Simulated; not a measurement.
# CH5AlBCl: geometry optimisation

Aim: relax CH5AlBCl at this level.

Method: RKS B3LYP-D4/def2-TZVP; program: unnamed code.

**1. Where the work starts**

SMILES `[BH2][Al]([CH3])[Cl]`, 9 atoms, charge 0, spin multiplicity 1.

Atoms are counted from 1 here; the program's logs count them from 0.

Bond lengths: B1–Al2 2.155 Å, B1–H5 1.218 Å, B1–H6 1.221 Å, Al2–C3 1.960 Å, Al2–Cl4 2.140 Å, C3–H7 1.112 Å, C3–H8 1.108 Å, C3–H9 1.112 Å. Angles: Al2–B1–H5 122.6°, Al2–B1–H6 121.6°, H5–B1–H6 115.8°, B1–Al2–C3 125.9°, B1–Al2–Cl4 117.7°, C3–Al2–Cl4 116.5°, Al2–C3–H7 110.6°, Al2–C3–H8 113.0°, Al2–C3–H9 110.7°, H7–C3–H8 108.1°, H7–C3–H9 106.1°, H8–C3–H9 108.2°.

Geometry (Å):

```xyz
9
charge 0, multiplicity 1
B    -0.71471    1.80739   -0.73626
Al   -0.13070   -0.25952   -0.56224
C     0.64086   -1.10492    1.02860
Cl   -0.40972   -1.51794   -2.27026
H    -1.19524    2.26964   -1.75607
H    -0.58554    2.58988    0.19227
H    -0.05553   -1.02170    1.89180
H     0.87540   -2.17752    0.87728
H     1.57519   -0.58531    1.33487
```

**2. Relaxation**

Contents of input.yaml:

```yaml
crystal:
  periodic: [false, false, false]
  atoms:
    - { symbol: B, position_ang: [-0.714705, 1.807387, -0.736262] }
    - { symbol: Al, position_ang: [-0.130704, -0.25952, -0.562239] }
    - { symbol: C, position_ang: [0.640857, -1.104922, 1.028602] }
    - { symbol: Cl, position_ang: [-0.409721, -1.517943, -2.270261] }
    - { symbol: H, position_ang: [-1.195241, 2.269638, -1.756067] }
    - { symbol: H, position_ang: [-0.585544, 2.589878, 0.192271] }
    - { symbol: H, position_ang: [-0.055526, -1.021698, 1.891801] }
    - { symbol: H, position_ang: [0.875398, -2.177522, 0.877283] }
    - { symbol: H, position_ang: [1.575185, -0.585308, 1.334873] }
basis:
  gaussian: { orbitals: def2-TZVP }
hamiltonian:
  xc: { name: B3LYP }
  dispersion: d4
output:
  forces: true
relax:
  f_tol: 0.003
  max_steps: 120
```

Launch:

```sh
$ dft run input.yaml --threads 1 --pin off --max-ram 2560MiB --backend cpu --events-out ev --progress --plain --runs-dir out
```

What it wrote:

```text
Warning: RAYON_NUM_THREADS=1 ignored (pool sized by the plan → 1); use --threads N
The last accepted step is kept in <dir> (removed where the run ends without a failure and the disk answers)
Engine: dft, x86_64-unknown-linux-gnu
Functional definition: B3LYP
  parameter a0 = 0.2
  parameter ax = 0.72
  parameter ac = 0.81
  exchange = (1 - a0 - ax)*slater_x + ax*b88_x + a0*exact_x
  correlation = (1 - ac)*vwn_rpa_c + ac*lyp_c
1091 factors; their error is unknown
mean field evaluation 1: about -20909.6216 eV, gradient 5.8e1 eV
mean field evaluation 2: about -20904.9584 eV, gradient 6.6e1 eV
mean field evaluation 4: about -20917.6862 eV, gradient 3.2e0 eV
mean field evaluation 8: about -20917.7167 eV, gradient 3.1e-2 eV
mean field evaluation 16: about -20917.7442 eV, gradient 6.3e-5 eV
mean field -20917.74421400 eV, -768.7129213082 hartree, gradient 6.3e-5 eV, S^2 0.000000; 0 other end points of the search recorded, 0 dependent functions left out
the calculation of the forces begins
reference -20917.74450787 eV, -768.7129321078 hartree; 23, 23 occupied and 143, 143 virtual orbitals, 1091 factors
relax step   1: F+E_penalty+E_count = -20918.00101411 eV  Δ(F+E_penalty+E_count) = +0.000e0 eV  max|allowed force component| = 5.380e-1 eV/Å  Δτ_max = 0.0000 Å  (28 SCF iters, accepted)
these checks for a lower state are left out or cut short: starts, cluster_reference, orbital_swaps, neighbouring_geometries, increment
1091 factors; their error is unknown
mean field -20917.77283308 eV, -768.7139730401 hartree, gradient 1.3e-5 eV, S^2 0.000000; 0 other end points of the search recorded, 0 dependent functions left out
the calculation of the forces begins
reference -20917.77312550 eV, -768.7139837864 hartree; 23, 23 occupied and 143, 143 virtual orbitals, 1091 factors
relax step   2: F+E_penalty+E_count = -20918.03087514 eV  Δ(F+E_penalty+E_count) = -2.986e-2 eV  max|allowed force component| = 1.832e-1 eV/Å  Δτ_max = 0.0229 Å  (32 SCF iters, accepted)
these checks for a lower state are left out or cut short: starts, cluster_reference, orbital_swaps, neighbouring_geometries, increment
1091 factors; their error is unknown
mean field -20917.77486223 eV, -768.7140476100 hartree, gradient 1.3e-5 eV, S^2 0.000000; 0 other end points of the search recorded, 0 dependent functions left out
the calculation of the forces begins
reference -20917.77515427 eV, -768.7140583420 hartree; 23, 23 occupied and 143, 143 virtual orbitals, 1091 factors
relax step   3: F+E_penalty+E_count = -20918.03334339 eV  Δ(F+E_penalty+E_count) = -2.468e-3 eV  max|allowed force component| = 5.227e-2 eV/Å  Δτ_max = 0.0151 Å  (33 SCF iters, accepted)
these checks for a lower state are left out or cut short: starts, cluster_reference, orbital_swaps, neighbouring_geometries, increment
1091 factors; their error is unknown
mean field evaluation 32: about -20917.7435 eV, gradient 5.5e-1 eV
mean field -20917.77499159 eV, -768.7140523638 hartree, gradient 1.3e-5 eV, S^2 0.000000; 0 other end points of the search recorded, 0 dependent functions left out
the calculation of the forces begins
reference -20917.77528359 eV, -768.7140630947 hartree; 23, 23 occupied and 143, 143 virtual orbitals, 1091 factors
relax step   4: F+E_penalty+E_count = -20918.03348744 eV  Δ(F+E_penalty+E_count) = -1.440e-4 eV  max|allowed force component| = 3.683e-2 eV/Å  Δτ_max = 0.0094 Å  (32 SCF iters, accepted)
these checks for a lower state are left out or cut short: starts, cluster_reference, orbital_swaps, neighbouring_geometries, increment
1091 factors; their error is unknown
mean field -20917.77514189 eV, -768.7140578871 hartree, gradient 1.3e-5 eV, S^2 0.000000; 0 other end points of the search recorded, 0 dependent functions left out
the calculation of the forces begins
reference -20917.77543393 eV, -768.7140686194 hartree; 23, 23 occupied and 143, 143 virtual orbitals, 1091 factors
relax step   5: F+E_penalty+E_count = -20918.03360010 eV  Δ(F+E_penalty+E_count) = -1.127e-4 eV  max|allowed force component| = 2.223e-3 eV/Å  Δτ_max = 0.0035 Å  (32 SCF iters, accepted)
1091 factors; their error is unknown
mean field evaluation 64: about -20917.7751 eV, gradient 6.2e-5 eV
mean field -20917.77514189 eV, -768.7140578871 hartree, gradient 2.3e-5 eV, S^2 0.000000; 1 other end points of the search recorded, 0 dependent functions left out
the calculation of the forces begins
reference -20917.77543393 eV, -768.7140686194 hartree; 23, 23 occupied and 143, 143 virtual orbitals, 1091 factors
Total energy: -20918.03389214 eV, -768.7235667835 hartree
Atom 0 at    -0.712683     1.800266    -0.731779 Å, force     0.000483     0.001430     0.001127 eV/Å
Atom 1 at    -0.127955    -0.255936    -0.554389 Å, force    -0.000034    -0.000102     0.002029 eV/Å
Atom 2 at     0.638749    -1.100284     1.026478 Å, force     0.000850    -0.001534     0.000699 eV/Å
Atom 3 at    -0.410402    -1.495126    -2.258610 Å, force    -0.000173     0.000400    -0.001868 eV/Å
Atom 4 at    -1.182398     2.245488    -1.733491 Å, force    -0.000381    -0.002223    -0.000807 eV/Å
Atom 5 at    -0.586962     2.572389     0.171210 Å, force    -0.000025     0.001325    -0.000538 eV/Å
Atom 6 at    -0.046812    -1.019766     1.876647 Å, force    -0.000566     0.000269     0.000290 eV/Å
Atom 7 at     0.868416    -2.156073     0.876024 Å, force    -0.000251     0.000034    -0.000695 eV/Å
Atom 8 at     1.560047    -0.590968     1.327911 Å, force     0.000098     0.000401    -0.000237 eV/Å
Dipole moment:     0.064312     0.215273     0.339350 e Å
```

Wall time 2.4 min (1 thread of Intel Xeon at 2.50GHz (Skylake/Cascade Lake), shared host); peak memory 0.35 GiB.

Relaxation path:

```csv
step,energy from step 1 (eV),largest force component (eV/Å)
1,0.0000,0.5380
2,-0.0299,0.1832
3,-0.0323,0.0523
4,-0.0325,0.0368
5,-0.0326,0.0022
```

Distances of close pairs at the start and the end, largest changes first:

```
   bond  before (Å)  after (Å)  change (Å)
  B1–H6       1.221      1.195      -0.026
  B1–H5       1.218      1.193      -0.026
  C3–H8       1.108      1.091      -0.017
  C3–H7       1.112      1.095      -0.017
  C3–H9       1.112      1.095      -0.017
Al2–Cl4       2.140      2.126      -0.014
 Al2–C3       1.960      1.949      -0.010
 B1–Al2       2.155      2.145      -0.010
```

**3. What came out**

| quantity | value |
| --- | --- |
| energy gained | 0.0326 eV |
| root mean square move | 0.021 Å |
| dipole moment | 1.95 D |

In words: Bond lengths: B1–Al2 2.145 Å, B1–H5 1.193 Å, B1–H6 1.195 Å, Al2–C3 1.949 Å, Al2–Cl4 2.126 Å, C3–H7 1.095 Å, C3–H8 1.091 Å, C3–H9 1.095 Å. Angles: Al2–B1–H5 122.3°, Al2–B1–H6 121.9°, H5–B1–H6 115.8°, B1–Al2–C3 126.1°, B1–Al2–Cl4 117.1°, C3–Al2–Cl4 116.7°, Al2–C3–H7 110.6°, Al2–C3–H8 113.0°, Al2–C3–H9 110.7°, H7–C3–H8 108.1°, H7–C3–H9 106.2°, H8–C3–H9 108.1°. No frequencies were computed here.
